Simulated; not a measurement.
# BaRu3: what a guessed cell relaxes into, part 2 of 2

Where does this trial cell of BaRu3 go when cell and atoms are let free?

DFT PBE, scalar-relativistic, plane waves, PAW. The steps go on from the part before.

## Step 5: Relaxation on the finer mesh

The end of the coarse run is made exact in the group found at a tolerance of 0.06 Å and reduced to its primitive cell.

Input file input.yaml:

```yaml
crystal:
  lattice:
    - [0.0, 3.3025749655, 3.3025749655]
    - [3.3025749655, 0.0, 3.3025749655]
    - [3.3025749655, 3.3025749655, 0.0]
  atoms:
    - { symbol: Ba, position: [0.0, 0.0, 0.0] }
    - { symbol: Ru, position: [0.75, 0.75, 0.75], spin: 1.19 }
    - { symbol: Ru, position: [0.25, 0.25, 0.25], spin: 1.19 }
    - { symbol: Ru, position: [0.5, 0.5, 0.5], spin: 1.23 }
basis:
  ecutwfc: 420
kpoints:
  mp_grid: { grid: [12, 12, 12] }
hamiltonian:
  xc: pbe
scf:
  occupations: { method: gaussian, width: 0.1 }
output:
  forces: true
  stress: true
  eigenvalues: true
  populations: true
  write_density: true
  write_potential: true
  elf: true
  volumetric_format: npy
magnetization:
  spin_polarized: true
relax:
  adjacent_minimum: "off"
  f_tol: 0.01
  max_steps: 80
  cell: { stress_tol: 0.05 }
```

On the command line:

```bash
$ dft run input.yaml --threads 1 --pin off --max-ram 2048MiB --backend cpu --events-out ev --progress --plain --runs-dir out
```

Log:

```text
Warning: RAYON_NUM_THREADS=1 ignored (pool sized by the plan → 1); use --threads N
Engine: dft, x86_64-unknown-linux-gnu
Pseudopotentials: kind: paw
Pseudopotential: Ba, paw, valence charge 10, recommended cutoff 420 eV (normal), Ba.paw
Pseudopotential: Ru, paw, valence charge 16, recommended cutoff 420 eV (normal), Ru.paw
Functional definition: PBE
  parameter kappa = 0.804
  parameter beta = 0.06672455060314922
  exchange = pbe_x(kappa = kappa, mu = beta*pi^2/3)
  correlation = pbe_c(beta = beta)
Crystal: 4 atoms, lattice volume = 72.042 Å³
Basis set: ecut = 420 eV, 1411 PW (Γ), exchange–correlation on 64×64×64 points (8 copies of the dense FFT grid, shifted against one another)
Bands: 37, of which v1, the nominal top of the filled ones, is band 29 counted from 1 (28 counted from 0)
Symmetry: 48 space group operations
Space group: Fm-3m (ITA 225), of the structure as read, at distance tolerance 4.2e-5 Å
Magnetic group: BNS 225.116 (UNI 1618), of the structure as read, at distance tolerance 4.2e-5 Å
k-points: 72 of 1728
Non-local potential: Ba, projectors of the file, l = 0: 3, l = 1: 2, l = 2: 2, l = 3: 2
Non-local potential: Ru, projectors of the file, l = 0: 3, l = 1: 2, l = 2: 2, l = 3: 1
PAW form: soft (Blöchl's): semilocal exchange-correlation on the pseudo side does not see the compensation charge
PAW one-centre angular grid: Ba, 194 points (default); XC on 64 Gauss nodes
PAW one-centre angular grid: Ru, 590 points (default); XC on 64 Gauss nodes
Initial density: superposition of atomic densities (chi_scale 0.1, normalization cell, long waves kept (reshape's long-wave potential 0.00 eV rms))
Starting moments: Σ|m| = 3.61 μB on 3 of 4 sites
Initial wavefunctions: pseudopotential atomic-orbital guess
Functional: x = pbe(κ = 0.804, μ = 0.2195149727645171), c = pbe(β = 0.06672455060314922)
SCF iter   1: F=—  HF=-23587.469169 eV  |F-HF|=—  |Δ(HF+E_count)|=         —  Δρ=7.94e-2 (↑7.94e-2 ↓7.13e-2)  dr2=2.40e1  dr2_m=8.55e-2  M=2.779 μB ∫|m|=2.829 μB  β_m=0.30  ethr=3.10e-3  ⟨swp⟩=8.7  Hψ=25478  notcnv=0  defer=1
Mixer restart at iter 1: flushing history
preconditioner: auto → Kerker (q_TF=auto, 2.631 Å⁻¹)  [metal: Δε(μ)=0.002 eV  Ē_g=6.987 eV  σ=0.100 eV  W_gap=0.01  n_scr=14 (ndim 8)  ℏωp=24.7 eV  f_vac=0.000  D(μ)=5.57/eV (n_scr^D=58)]
spin=Collinear: Kerker preconditioning applied to the charge; magnetization (m = ρ↑ − ρ↓) channel mixes plain (no charge-response kernel on spin).
SCF iter   2: F=—  HF=-23583.041877 eV  |F-HF|=—  |Δ(HF+E_count)|=    4.43e0  Δρ=4.33e-2 (↑4.33e-2 ↓4.20e-2)  dr2=8.06e0  dr2_m=4.45e-2  M=2.794 μB ∫|m|=2.858 μB  β_m=0.49  ethr=3.10e-3  ⟨swp⟩=3.0  Hψ=11415  notcnv=0  defer=228
SCF iter   3: F=—  HF=-23581.029193 eV  |F-HF|=—  |Δ(HF+E_count)|=    2.01e0  Δρ=1.12e-2 (↑1.12e-2 ↓9.20e-3)  dr2=1.75e-1  dr2_m=9.43e-3  M=2.789 μB ∫|m|=2.886 μB  β_m=0.74  ethr=3.10e-3  ⟨swp⟩=3.8  Hψ=11488  notcnv=0  defer=229
SCF iter   4: F=—  HF=-23581.191541 eV  |F-HF|=—  |Δ(HF+E_count)|=         —  Δρ=1.95e-3 (↑1.71e-3 ↓1.95e-3)  dr2=3.67e-3  dr2_m=1.02e-3  M=2.732 μB ∫|m|=2.856 μB  β_m=0.74  ethr=3.02e-4  ⟨swp⟩=2.2  Hψ=11663  notcnv=0  defer=206
Mixer restart at iter 4: flushing history
SCF iter   5: F=—  HF=-23581.200898 eV  |F-HF|=—  |Δ(HF+E_count)|=   9.36e-3  Δρ=1.15e-3 (↑9.54e-4 ↓1.15e-3)  dr2=2.11e-3  dr2_m=3.54e-4  M=2.741 μB ∫|m|=2.870 μB  β_m=0.87  ethr=6.33e-6  ⟨swp⟩=2.0  Hψ=10091  notcnv=0  defer=206
SCF iter   6: F=—  HF=-23581.202791 eV  |F-HF|=—  |Δ(HF+E_count)|=   1.89e-3  Δρ=3.81e-4 (↑3.81e-4 ↓2.80e-4)  dr2=1.43e-4  dr2_m=1.89e-5  M=2.745 μB ∫|m|=2.879 μB  β_m=0.91  ethr=3.64e-6  ⟨swp⟩=2.4  Hψ=8977  notcnv=0  defer=206
SCF iter   7: F=—  HF=-23581.202789 eV  |F-HF|=—  |Δ(HF+E_count)|=   2.35e-6  Δρ=8.12e-5 (↑8.12e-5 ↓5.39e-5)  dr2=1.16e-5  dr2_m=7.58e-7  M=2.746 μB ∫|m|=2.881 μB  β_m=0.95  ethr=2.47e-7  ⟨swp⟩=2.1  Hψ=9504  notcnv=0  defer=206
SCF iter   8: F=—  HF=-23581.202795 eV  |F-HF|=—  |Δ(HF+E_count)|=   5.66e-6  Δρ=4.49e-5 (↑2.99e-5 ↓4.49e-5)  dr2=4.72e-6  dr2_m=8.28e-8  M=2.746 μB ∫|m|=2.881 μB  β_m=0.98  ethr=2.01e-8  ⟨swp⟩=2.0  Hψ=9455  notcnv=0  defer=206
SCF iter   9: F=—  HF=-23581.202796 eV  |F-HF|=—  |Δ(HF+E_count)|=   1.52e-6  Δρ=1.24e-5 (↑9.77e-6 ↓1.24e-5)  dr2=1.95e-7  dr2_m=1.14e-8  M=2.746 μB ∫|m|=2.881 μB  β_m=0.99  ethr=8.13e-9  ⟨swp⟩=2.0  Hψ=7226  notcnv=0  defer=206
SCF iter  10: F=—  HF=-23581.202797 eV  |F-HF|=—  |Δ(HF+E_count)|=   4.61e-7  Δρ=3.91e-6 (↑3.84e-6 ↓3.91e-6)  dr2=2.23e-8  dr2_m=1.82e-9  M=2.746 μB ∫|m|=2.881 μB  β_m=0.99  ethr=3.37e-10  ⟨swp⟩=2.0  Hψ=9529  notcnv=0  defer=206
iter 11 did not close the SCF: its close was put off until two iterations running show no level that it waits for move by more than its bar (scf_convergence_deferred on its scf_iter line)
SCF iter  11: F=-23581.202797 eV  HF=-23581.202797 eV  |F-HF|=1.13e-9  |Δ(HF+E_count)|=   5.97e-8  Δρ=1.04e-6 (↑7.28e-7 ↓1.04e-6)  dr2=1.84e-9  dr2_m=7.27e-11  M=2.746 μB ∫|m|=2.881 μB  β_m=1.00  ethr=3.84e-11  ⟨swp⟩=14.1  Hψ=39924  notcnv=0
iter 12 did not close the SCF: its close was put off until two iterations running show no level that it waits for move by more than its bar (scf_convergence_deferred on its scf_iter line)
SCF iter  12: F=-23581.202797 eV  HF=-23581.202797 eV  |F-HF|=6.08e-9  |Δ(HF+E_count)|=  2.07e-10  Δρ=1.33e-6 (↑8.22e-7 ↓1.33e-6)  dr2=6.60e-9  dr2_m=5.19e-11  M=2.746 μB ∫|m|=2.881 μB  β_m=0.97  ethr=3.18e-12  ⟨swp⟩=5.9  Hψ=27624  notcnv=0
SCF iter  13: F=-23581.202797 eV  HF=-23581.202797 eV  |F-HF|=4.58e-10  |Δ(HF+E_count)|=  4.07e-10  Δρ=3.66e-7 (↑2.21e-7 ↓3.66e-7)  dr2=5.01e-10  dr2_m=4.22e-12  M=2.746 μB ∫|m|=2.881 μB  ethr=3.18e-12  ⟨swp⟩=5.0  Hψ=25871  notcnv=0
SCF 1 converged in 13 iterations: F = -23581.202797 eV  dr2 = 5.01e-10
relax step   1: F+E_penalty+E_count = -23581.20279684 eV  Δ(F+E_penalty+E_count) = +0.000e0 eV  max|allowed force component| = 3.469e-17 eV/Å  Δτ_max = 0.0000 Å  P = +1.173 GPa  Ω = 72.042 Å³  (13 SCF iters, dr2 threshold 1.00e-7 eV, accepted)
[... 20 lines left out ...]
relax step   2: F+E_penalty+E_count = -23581.19652008 eV  Δ(F+E_penalty+E_count) = +6.277e-3 eV  max|allowed force component| = 2.868e-16 eV/Å  Δτ_max = 0.0000 Å  P = -2.025 GPa  Ω = 74.021 Å³  energy of the carried Pulay correction = -4.786e-4 eV  (11 SCF iters, dr2 threshold 4.00e-7 eV, rejected (line search))
[... 18 lines left out ...]
relax step   3: F+E_penalty+E_count = -23581.20511739 eV  Δ(F+E_penalty+E_count) = -2.321e-3 eV  max|allowed force component| = 1.295e-16 eV/Å  Δτ_max = 0.0000 Å  P = -0.041 GPa  Ω = 72.756 Å³  energy of the carried Pulay correction = -1.741e-4 eV  (13 SCF iters, accepted)
[... 13 lines left out ...]
relax step   4: F+E_penalty+E_count = -23581.20528047 eV  Δ(F+E_penalty+E_count) = -1.631e-4 eV  max|allowed force component| = 1.365e-16 eV/Å  Δτ_max = 0.0000 Å  P = -0.043 GPa  Ω = 72.756 Å³  stress off target by 4.34e-2 GPa  SCF on the basis re-selected at this cell (its energy is not comparable with the rows above)  (7 SCF iters)
basis re-selected at this cell: Δ(F+E_penalty+E_count) = -1.631e-4 eV, ΔP = -0.003 GPa vs the last step (what re-selecting the basis moved, of the pressure what is left beyond the Pulay correction that the steps carried, after the strain that the cell walked since its last selection, with what the two solves' SCF thresholds leave and, on support functions, any second-order correction that the steps lacked; it is no measure of the basis error at this ecutwfc). This SCF's stress stands 4.34e-2 GPa from its target on what of the cell is left free (relax.cell.stress_tol is 5.00e-2 GPa) and its largest allowed force component is 1.36e-16 eV/Å (relax.f_tol is 1.00e-2 eV/Å): within both
SCF converged after 7 iterations
Magnetization: 2.7786 μB (30.3893 up, 27.6107 down)
Absolute magnetization: 2.9210 μB (∫|ρ↑−ρ↓|, with the PAW one-centre terms)
Spin contamination: 0.0305 ħ² per cell (⟨S²⟩ above its minimum at these occupations)
Per-site moments (μB) at R_I (Å): [(-0.012983015247665977, 1.1836781926235493), (0.9262067281879953, 1.1836781926235496), (0.9262067281879953, 1.1836781926235493), (0.9204398372780291, 1.1836781926235496)]
Free energy (F): -23581.205280 eV
Harris-Foulkes:  -23581.205280 eV  (|F-HF|=7.28e-12)
Internal energy: -23581.177338 eV  (E = F + TS)
E sigma→0 (E₀):  -23581.191309 eV
Entropy (-TS):   -0.027942 eV (-6.986 meV/atom)
Fermi energy:    17.982138 eV
--- Per-component energies (eV) ---
  E_band       = -332.862276
  E_kinetic    = 1719.525471
  E_local      = -4986.377129  (includes V_loc(G=0)·N_el)
  E_nonlocal   = 1098.400915
  E_hartree    = 1697.816561
  E_xc         = -738.505865
  E_vxc        = -851.824102  (∫ρ·V_xc dr)
  E_paw        = -15613.467614  (= ΣΔE_a)
  E_vpaw       = -708.220020  (= ΣTr[D̂ρ^β])
  E_aug_tail   = -0.000531  (compensation charges beyond the density's cutoff)
  E_ewald      = -6758.569146
  E_smearing   = -0.027942  (= −TS)
  E_closure    = -0.000000  (closes the sum)
  Σ components = -23581.205280   (vs F -23581.205280, Δ=0.00e0)
--- Forces (eV/Å), atoms counted from 1 ---
  atom   1  Ba    -0.00000000     0.00000000    -0.00000000
  atom   2  Ru     0.00000000     0.00000000    -0.00000000
  atom   3  Ru    -0.00000000    -0.00000000     0.00000000
  atom   4  Ru     0.00000000     0.00000000     0.00000000
  max |Σ_I F_I| component: 3.70e-17 eV/Å
--- Stress (GPa, compression-positive) ---
       -0.043357       0.000000       0.000000
        0.000000      -0.043357       0.000000
        0.000000       0.000000      -0.043357
  P = ⅓ Tr σ = -0.0434 GPa (-0.434 kbar)
--- Band table (eV; the first three rows and the last of 144) ---
  k-point 0 ↑: bands = ["-54.7588", "-54.5562", "-54.5519", "-24.8075", "-24.8075", "-24.8075", "-24.6442", "-24.6442", "-24.6442", "-24.5409", "-24.5409", "-24.5409", "-8.4813", "5.7551", "5.7551", "5.7551", "12.9165", "13.4552", "13.4552", "15.2770", "15.2770", "15.2770", "16.4549", "16.4549", "16.4549", "16.8404", "16.8404", "16.8404", "17.5914", "17.5914", "17.7857", "17.7857", "21.8855", "21.8855", "21.8855", "23.2998", "24.3077"]
[... 3 lines left out ...]
--- Relaxed structure (3 steps of the walk, 2 accepted, 1 SCFs on fresh bases) ---
  F+E_penalty+E_count = -23581.20528047 eV   max|allowed force component| = 1.365e-16 eV/Å   (the final SCF, on the basis selected at the relaxed cell)
  cell:  # Å, volume = 72.7557 Å³
    - [-8.916901057567284e-35, 3.3134396273701627, 3.3134396273701627]
    - [3.3134396273701627, -1.1783047826071054e-34, 3.3134396273701627]
    - [3.3134396273701627, 3.3134396273701627, 2.2292252643918207e-35]
  atoms:
    - { symbol: Ba, position: [-8.808147331167334e-36, 2.665223890723908e-35, -2.2248165241655411e-35] }
    - { symbol: Ru, position: [0.7499999999999999, 0.7499999999999999, 0.7499999999999999] }
    - { symbol: Ru, position: [0.24999999999999997, 0.24999999999999997, 0.24999999999999997] }
    - { symbol: Ru, position: [0.49999999999999994, 0.49999999999999994, 0.49999999999999994] }
--- Löwdin populations: 4 sites ---
  site symbol       q [e]    m [muB]
     0     Ba      8.3218    -0.0089
     1     Ru     16.3883     0.9461
     2     Ru     16.3883     0.9461
     3     Ru     16.0644     0.9704
  spilling = 0.014434 (of n_electrons = 58.000000)
```

Wall time 99 s (1 thread of AMD EPYC 7B13 (Zen 3), shared host); peak memory 0.65 GiB.

Relaxation path:

| step | energy from step 1 (eV/cell) | largest force component (eV/Å) | pressure (GPa) | volume (Å³) |
| --- | --- | --- | --- | --- |
| 1 | 0.0000 | 0.0000 | 1.17 | 72.04 |
| 2 | 0.0063 | 0.0000 | -2.02 | 74.02 |
| 3 | -0.0023 | 0.0000 | -0.04 | 72.76 |
| 4 | -0.0025 | 0.0000 | -0.04 | 72.76 |

Step 1 is the start. Step 4 repeats the geometry before it on a plane-wave basis chosen anew for that cell, so its energy need not be comparable with the rows above. Step 2 was tried and not accepted.

Lengths and angles in the start's conventional setting:

|  | before | after | change |
| --- | --- | --- | --- |
| a (Å) | 6.605 | 6.627 | +0.3 % |
| b (Å) | 6.605 | 6.627 | +0.3 % |
| c (Å) | 6.605 | 6.627 | +0.3 % |
| volume (Å³/atom) | 18.01 | 18.19 | +1.0 % |
| shortest distance (Å) | 2.860 | 2.870 | +0.3 % |
| space group (0.01 Å) | Fm-3m | Fm-3m | same |

Forces and stress were held to the start's 48 operations: a distortion of lower symmetry was not tested.

Site by site:

```csv
atom,moment in the atom's sphere (μB),Löwdin electrons
Ba1,-0.01,8.32
Ru2,0.93,16.39
Ru3,0.93,16.39
Ru4,0.92,16.06
```

The Löwdin counts miss 0.84 of the 58 electrons, which the atomic orbitals do not span, so they are no charges.

The maps below are laid out on this run's own conventional cell (a, b, c = 6.627, 6.627, 6.627 Å).

Density in a lattice plane of the grid's cell (edges 6.63 and 6.63 Å, at 0.000 of the third edge), which holds Ba and Ru.

Values in e/Å³, 12 rows by 12 columns:
```
 1.26  1.26  0.38  0.16  0.32  2.10  5.77  2.10  0.32  0.16  0.38  1.26
 0.56  0.38  0.19  0.17  0.20  0.32  0.50  0.32  0.20  0.17  0.19  0.38
 0.16  0.16  0.17  0.18  0.17  0.16  0.16  0.16  0.17  0.18  0.17  0.16
 0.50  0.32  0.20  0.17  0.19  0.38  0.56  0.38  0.19  0.17  0.20  0.32
 5.77  2.10  0.32  0.16  0.38  1.26  1.26  1.26  0.38  0.16  0.32  2.10
10.10  5.77  0.50  0.16  0.56  1.26  0.22  1.26  0.56  0.16  0.50  5.77
 5.77  2.10  0.32  0.16  0.38  1.26  1.26  1.26  0.38  0.16  0.32  2.10
 0.50  0.32  0.20  0.17  0.19  0.38  0.56  0.38  0.19  0.17  0.20  0.32
 0.16  0.16  0.17  0.18  0.17  0.16  0.16  0.16  0.17  0.18  0.17  0.16
 0.56  0.38  0.19  0.17  0.20  0.32  0.50  0.32  0.20  0.17  0.19  0.38
 1.26  1.26  0.38  0.16  0.32  2.10  5.77  2.10  0.32  0.16  0.38  1.26
 0.22  1.26  0.56  0.16  0.50  5.77 10.10  5.77  0.50  0.16  0.56  1.26
```
Columns run along the first of these edges and rows up along the second, over one cell in 12 and 12 even steps from the bottom left corner. Atoms in the plane (fractional): Ba at (0.00, 0.00), Ba at (0.50, 0.50), Ru at (0.00, 0.50), Ru at (0.50, 0.00).

ELF in the same plane.

Ten even steps from ' ' (0.04) to '@' (0.82):
```
..--%%@@**....::::==####**####==::::....**@@%%--
%%@@@@%%--....::::::==##%%##==::::::....--%%@@@@
@@%%**--....::----::::--==--::::----::....==**%%
::::......::--------::::::::::--------::......::
......::::------::::..........::::------::::....
::::::--------::......::::::......::--------::::
==--::::----::....--**%%@@%%**==....::----::::--
%%##==::::::....--%%@@@@%%@@@@%%--....::::::==##
**####==::::....**@@%%--..--%%@@**....::::==####
..++%%**--::....##@@**      **@@##....::--**%%++
**####==::::....**@@%%--..--%%@@**....::::==####
%%##==::::::....--%%@@@@%%@@@@%%--....::::::==##
==--::::----::....==**%%@@%%**--....::----::::--
::::::--------::......::::::......::--------::::
......::::------::::..........::::------::::....
::::......::--------::::::::::--------::......::
@@%%**==....::----::::--==--::::----::....--**%%
%%@@@@%%--....::::::==##%%##==::::::....--%%@@@@
..--%%@@**....::::==####**####==::::....**@@%%--
    **@@##....::--**%%++..++%%**--::....##@@**  
```
Columns run along the first of these edges and rows up along the second, over one cell in 24 and 20 even steps from the bottom left corner. Atoms in the plane (fractional): Ba at (0.00, 0.00), Ba at (0.50, 0.50), Ru at (0.00, 0.50), Ru at (0.50, 0.00).

Both are smooth fields of the valence electrons: close to the nuclei they are not physical.

Spin density (up less down) in a lattice plane of the grid's cell (edges 6.63 and 6.63 Å, at 0.000 of the third edge), which holds Ba and Ru.

Values in e/Å³, 12 rows by 12 columns:
```
0.00 0.00 0.00 0.00 0.02 0.16 0.37 0.16 0.02 0.00 0.00 0.00
0.00 0.00 0.00 0.00 0.00 0.02 0.05 0.02 0.00 0.00 0.00 0.00
0.00 0.00 0.00 0.00 0.00 0.00 0.00 0.00 0.00 0.00 0.00 0.00
0.05 0.02 0.00 0.00 0.00 0.00 0.00 0.00 0.00 0.00 0.00 0.02
0.37 0.16 0.02 0.00 0.00 0.00 0.00 0.00 0.00 0.00 0.02 0.16
0.57 0.37 0.05 0.00 0.00 0.00 0.00 0.00 0.00 0.00 0.05 0.37
0.37 0.16 0.02 0.00 0.00 0.00 0.00 0.00 0.00 0.00 0.02 0.16
0.05 0.02 0.00 0.00 0.00 0.00 0.00 0.00 0.00 0.00 0.00 0.02
0.00 0.00 0.00 0.00 0.00 0.00 0.00 0.00 0.00 0.00 0.00 0.00
0.00 0.00 0.00 0.00 0.00 0.02 0.05 0.02 0.00 0.00 0.00 0.00
0.00 0.00 0.00 0.00 0.02 0.16 0.37 0.16 0.02 0.00 0.00 0.00
0.00 0.00 0.00 0.00 0.05 0.37 0.57 0.37 0.05 0.00 0.00 0.00
```
Columns run along the first of these edges and rows up along the second, over one cell in 12 and 12 even steps from the bottom left corner. Atoms in the plane (fractional): Ba at (0.00, 0.00), Ba at (0.50, 0.50), Ru at (0.00, 0.50), Ru at (0.50, 0.00).

## Step 6: Outcome

What follows sums up all 2 parts. Changes of volume or cell count from the first structure of part 1.

| quantity | value |
| --- | --- |
| symmetry at the end (tolerance 0.05 Å) | space group Fm-3m (No. 225) |
| conventional cell | a = 6.627 Å, b = 6.627 Å, c = 6.627 Å, α = 90.00°, β = 90.00°, γ = 90.00° |
| volume | 18.19 Å³/atom |
| energy over the elements | +1.10 eV/atom |
| gap on the mesh | none (metal) |
| total moment | 2.78 μB/cell |

In words: The space group Fm-3m (No. 225) is kept, and the volume per atom grows by 16.5 % from the first guess. With a positive formation energy it can't be a ground state. No finished test with a distortion of lower symmetry is shown, so the end may be a saddle point. Other magnetic orders were not searched.
